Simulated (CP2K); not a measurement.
# Si2NH5Cl (SMILES [SiH2]N[SiH2]Cl) at MNDO

What is the vertical electron affinity of Si2NH5Cl at MNDO? 

Program for the calculation: CP2K 2026.2.

4 further runs of the same task are left out: 1 that didn't finish, 3 set aside as unsound or not needed.

## 1. The structure to begin with

Si2NH5Cl has 9 atoms, charge 0, and is taken as a doublet. SMILES: `[SiH2]N[SiH2]Cl`. The coordinates come from a PBE0-D4/def2-TZVP relaxation. This is one conformer, not always the lowest.

Bond lengths: Si1–N2 1.736 Å, N2–Si3 1.713 Å, Si3–Cl4 2.062 Å, Si1–H5 1.494 Å, Si1–H6 1.489 Å, N2–H7 1.012 Å, Si3–H8 1.476 Å, Si3–H9 1.480 Å. Some angles: Si1–N2–Si3 127.7°, N2–Si3–Cl4 113.0°, Si1–N2–H7 115.3°, Si3–N2–H7 115.5°, N2–Si1–H5 109.1°, N2–Si1–H6 106.5°, N2–Si3–H8 108.3°, N2–Si3–H9 109.4°, Cl4–Si3–H8 106.9°, Cl4–Si3–H9 106.1°.

## 2. Energy and forces at MNDO

molecule.pdb reads:

```
HETATM    1 Si   MOL A   1       0.495   1.589   0.725  1.00  0.00          SI
HETATM    2 N    MOL A   1       0.424   0.307  -0.444  1.00  0.00           N
HETATM    3 Si   MOL A   1      -0.338  -1.219  -0.282  1.00  0.00          SI
HETATM    4 Cl   MOL A   1       0.861  -2.627   0.630  1.00  0.00          CL
HETATM    5 H    MOL A   1       0.452   2.902   0.014  1.00  0.00           H
HETATM    6 H    MOL A   1      -0.690   1.421   1.611  1.00  0.00           H
HETATM    7 H    MOL A   1       1.070   0.391  -1.219  1.00  0.00           H
HETATM    8 H    MOL A   1      -1.531  -1.054   0.572  1.00  0.00           H
HETATM    9 H    MOL A   1      -0.654  -1.756  -1.624  1.00  0.00           H
END
```

gas.inp reads:

```
&FORCE_EVAL
  METHOD QUICKSTEP
  &DFT
    MULTIPLICITY 2
    UKS T
    &QS
      METHOD MNDO
      EPS_DEFAULT 1.0E-10
      &SE
        &COULOMB
          CUTOFF [angstrom] 50
          RC_RANGE [angstrom] 0
        &END
        &EXCHANGE
          CUTOFF [angstrom] 50
          RC_RANGE [angstrom] 0
        &END
      &END
    &END
    &POISSON
      PERIODIC NONE
      POISSON_SOLVER ANALYTIC
    &END
    &SCF
      SCF_GUESS ATOMIC
      EPS_SCF 1.0E-06
      MAX_SCF 150
      ADDED_MOS 8
      &DIAGONALIZATION
        ALGORITHM STANDARD
      &END
      &MIXING
        METHOD DIRECT_P_MIXING
        ALPHA 0.4
      &END
    &END
    &PRINT
      &MOMENTS
        PERIODIC F
        REFERENCE COM
        MAX_MOMENT 1
      &END
      &MO ON
        ENERGIES T
        OCCUPATION_NUMBERS T
        NDIGITS 6
        &EACH
          QS_SCF 0
        &END
        ADD_LAST NUMERIC
      &END
      &HIRSHFELD OFF
      &END
    &END
  &END
  &SUBSYS
    &CELL
      ABC 10.6 13.5 11.2
      PERIODIC NONE
    &END
    &TOPOLOGY
      COORD_FILE_NAME molecule.pdb
      COORD_FILE_FORMAT PDB
      CONN_FILE_FORMAT OFF
      &CENTER_COORDINATES
      &END
    &END
  &END
  &PRINT
    &FORCES ON
    &END
  &END
&END
&GLOBAL
  PROJECT_NAME gas
  RUN_TYPE ENERGY_FORCE
  PRINT_LEVEL MEDIUM
&END
```

The run is started by

```sh
$ OMP_NUM_THREADS=1 cp2k.psmp -i gas.inp > gas.out 2>&1
```

Log:

```text
CP2K| version string:                                       CP2K version 2026.2
[...]
 GLOBAL| Method name                                                        CP2K
[...]
 GLOBAL| Run type                                                   ENERGY_FORCE
[...]
                             - Atoms:                                          9
[...]
                             - Spherical basis functions:                     21
[...]
 Number of electrons:                                                         13
[...]
     1 P_Mix/Diag. 0.40E+00    0.0     0.38372298       -25.1739370144 -2.52E+01
[...]
    18 DIIS/Diag.  0.16E-06    0.0     0.00000074       -29.7510784517 -1.10E-11
  *** SCF run converged in    18 steps ***
  Core-core repulsion energy [eV]:                           1318.23192073252335
  Core Hamiltonian energy [eV]:                             -1300.87120278940006
  Two-electron integral energy [eV]:                        -1653.85746767723276
  Electronic energy [eV]:                                   -2127.79993662801644
  Total energy [eV]:                                         -809.56801589549309
  Atomic reference energy [eV]:                               807.74861234569323
  Heat of formation [kcal/mol]:                               -41.95644590988682
[...]
 SE_DIPOLE| Moment [Debye]          0.27985399      -2.36017798       0.97713460
 SE_DIPOLE| Derivative [a.u.]       0.00000000       0.00000000       0.00000000
 ENERGY| Total FORCE_EVAL ( QS ) energy [hartree]            -29.751078451693612
 FORCES| Atomic forces [hartree/bohr]
 FORCES|   Atom     x               y               z               |f|
 FORCES|      1 -3.78074864E-02  1.58708090E-02 -1.60110617E-02   4.40186631E-02
 FORCES|      2  1.56949362E-02 -3.48316851E-03  5.77369351E-03   1.70821258E-02
 FORCES|      3 -4.55629670E-02  1.95092607E-02 -2.60575373E-02   5.59963433E-02
 FORCES|      4  1.30148405E-02 -1.12810020E-02  8.89923425E-03   1.93866823E-02
 FORCES|      5  4.42142674E-03 -3.13236306E-02  1.89183077E-02   3.68594793E-02
 FORCES|      6  3.04162406E-02  4.41968600E-03 -1.82967390E-02   3.57694279E-02
 FORCES|      7 -1.44940065E-02  7.95300691E-04  1.47015332E-02   2.06601986E-02
 FORCES|      8  2.67755584E-02 -5.57765633E-03 -1.87739957E-02   3.31738405E-02
 FORCES|      9  7.54145747E-03  1.10704009E-02  3.08465651E-02   3.36294207E-02
 FORCES| Sum    -4.99600361E-16  1.30451205E-15 -3.60822483E-16
 FORCES| Total atomic force                                       1.44275607E-15
[...]
```

Wall time 0.3 s (1 thread of Arm Neoverse V1, shared host).

## 3. The singlet anion

molecule.pdb is that of step 2.

calc.inp reads:

```
&GLOBAL
  PROJECT calc
  RUN_TYPE ENERGY_FORCE
  PRINT_LEVEL MEDIUM
&END GLOBAL

&FORCE_EVAL
  METHOD Quickstep
  &DFT
    CHARGE -1
    ! Quickstep
    &QS
      METHOD MNDO
      EPS_DEFAULT 1.0E-10
      &SE
        &COULOMB
          CUTOFF [angstrom] 50
          RC_RANGE [angstrom] 0
        &END COULOMB
        &EXCHANGE
          CUTOFF [angstrom] 50
          RC_RANGE [angstrom] 0
        &END EXCHANGE
      &END SE
    &END QS
    ! isolated system
    &POISSON
      PERIODIC NONE
      POISSON_SOLVER ANALYTIC
    &END POISSON
    ! SCF settings
    &SCF
      SCF_GUESS ATOMIC
      EPS_SCF 1.0E-06
      MAX_SCF 100
      &DIAGONALIZATION
        ALGORITHM STANDARD
      &END DIAGONALIZATION
      &MIXING
        METHOD DIRECT_P_MIXING
        ALPHA 0.4
      &END MIXING
    &END SCF
    &PRINT
      &MOMENTS
        PERIODIC F
        REFERENCE COM
        MAX_MOMENT 1
      &END MOMENTS
      &MO ON
        ENERGIES T
        OCCUPATION_NUMBERS T
        NDIGITS 6
        &EACH
          QS_SCF 0
        &END EACH
        ADD_LAST NUMERIC
      &END MO
      &HIRSHFELD OFF
      &END HIRSHFELD
    &END PRINT
  &END DFT
  ! structure
  &SUBSYS
    &CELL
      ABC 10.6 13.5 11.2
      PERIODIC NONE
    &END CELL
    &TOPOLOGY
      COORD_FILE_NAME molecule.pdb
      COORD_FILE_FORMAT PDB
      CONN_FILE_FORMAT OFF
      &CENTER_COORDINATES
      &END CENTER_COORDINATES
    &END TOPOLOGY
  &END SUBSYS
  &PRINT
    &FORCES ON
    &END FORCES
  &END PRINT
&END FORCE_EVAL
```

The run is started by

```sh
$ OMP_NUM_THREADS=1 cp2k.psmp calc.inp > calc.out
```

Log:

```text
CP2K| version string:                                       CP2K version 2026.2
[...]
 GLOBAL| Method name                                                        CP2K
[...]
 GLOBAL| Run type                                                   ENERGY_FORCE
[...]
                             - Atoms:                                          9
[...]
                             - Spherical basis functions:                     21
[...]
 Number of electrons:                                                         26
[...]
     1 P_Mix/Diag. 0.40E+00    0.0     0.68993840       -25.3943666290 -2.54E+01
[...]
    22 DIIS/Diag.  0.20E-06    0.0     0.00000094       -29.7528109708 -3.72E-12
  *** SCF run converged in    22 steps ***
  Core-core repulsion energy [eV]:                           1318.23192073252335
  Core Hamiltonian energy [eV]:                             -1324.67156831993020
  Two-electron integral energy [eV]:                        -1606.35102509863464
  Electronic energy [eV]:                                   -2127.84708086924775
  Total energy [eV]:                                         -809.61516013672428
  Atomic reference energy [eV]:                               807.74861234569323
  Heat of formation [kcal/mol]:                               -43.04361802593367
[...]
 SE_DIPOLE| Moment [Debye]          2.09656767       6.11146460       3.60025461
 SE_DIPOLE| Derivative [a.u.]       0.00000000       0.00000000       0.00000000
 ENERGY| Total FORCE_EVAL ( QS ) energy [hartree]            -29.752810970753281
 FORCES| Atomic forces [hartree/bohr]
 FORCES|   Atom     x               y               z               |f|
 FORCES|      1  1.22206364E-03  2.24164041E-02  2.02430315E-02   3.02286112E-02
 FORCES|      2 -5.67438470E-03 -3.95737087E-02 -2.51888337E-02   4.72520307E-02
 FORCES|      3 -3.24945436E-02  6.20930832E-02 -2.00252191E-02   7.28865951E-02
 FORCES|      4  1.56168316E-02 -2.27282314E-02  1.05032131E-02   2.95089041E-02
 FORCES|      5 -8.44640076E-03 -2.32149464E-02  8.26710297E-03   2.60503438E-02
 FORCES|      6  1.35573560E-02  5.56956689E-03 -2.06807701E-02   2.53479039E-02
 FORCES|      7 -1.28412708E-02  6.97211715E-04  1.77538817E-02   2.19222411E-02
 FORCES|      8  2.26063568E-02 -1.11148879E-02 -1.82981786E-02   3.11353729E-02
 FORCES|      9  6.45399171E-03  5.85550853E-03  2.74257724E-02   2.87769696E-02
 FORCES| Sum    -3.01841885E-16 -1.80411242E-16  0.00000000E+00
 FORCES| Total atomic force                                       3.51648602E-16
[...]
```

Run time: 0.28 s. Hardware: 1 thread of Arm Neoverse V1, shared host.

## 4. Results

Level: MNDO.

| quantity | value |
| --- | --- |
| doublet Si2NH5Cl: total energy | -29.75108 Eh |
| doublet Si2NH5Cl: dipole moment | 2.57 D |
| doublet Si2NH5Cl: HOMO energy (highest over α and β) | -7.74 eV |
| doublet Si2NH5Cl: LUMO energy (lowest over α and β) | 0.17 eV |
| doublet Si2NH5Cl: heat of formation at this unrelaxed shape | -42.0 kcal/mol |
| doublet Si2NH5Cl: largest force on an atom | 2.879 eV/Å |
| singlet anion: total energy | -29.75281 Eh |
| singlet anion: HOMO energy | -0.35 eV |
| singlet anion: heat of formation at this unrelaxed shape | -43.0 kcal/mol |
| singlet anion: largest force on an atom | 3.748 eV/Å |
| vertical electron affinity (to the singlet anion) | 0.047 eV |

What this shows: At fixed nuclei the extra electron is bound by 0.05 eV (1.1 kcal/mol). The largest force (doublet Si2NH5Cl) is 2.88 eV/Å: the shape isn't a stationary point for this species at this level. A minimal valence basis can't be trusted even for the sign of an electron affinity.
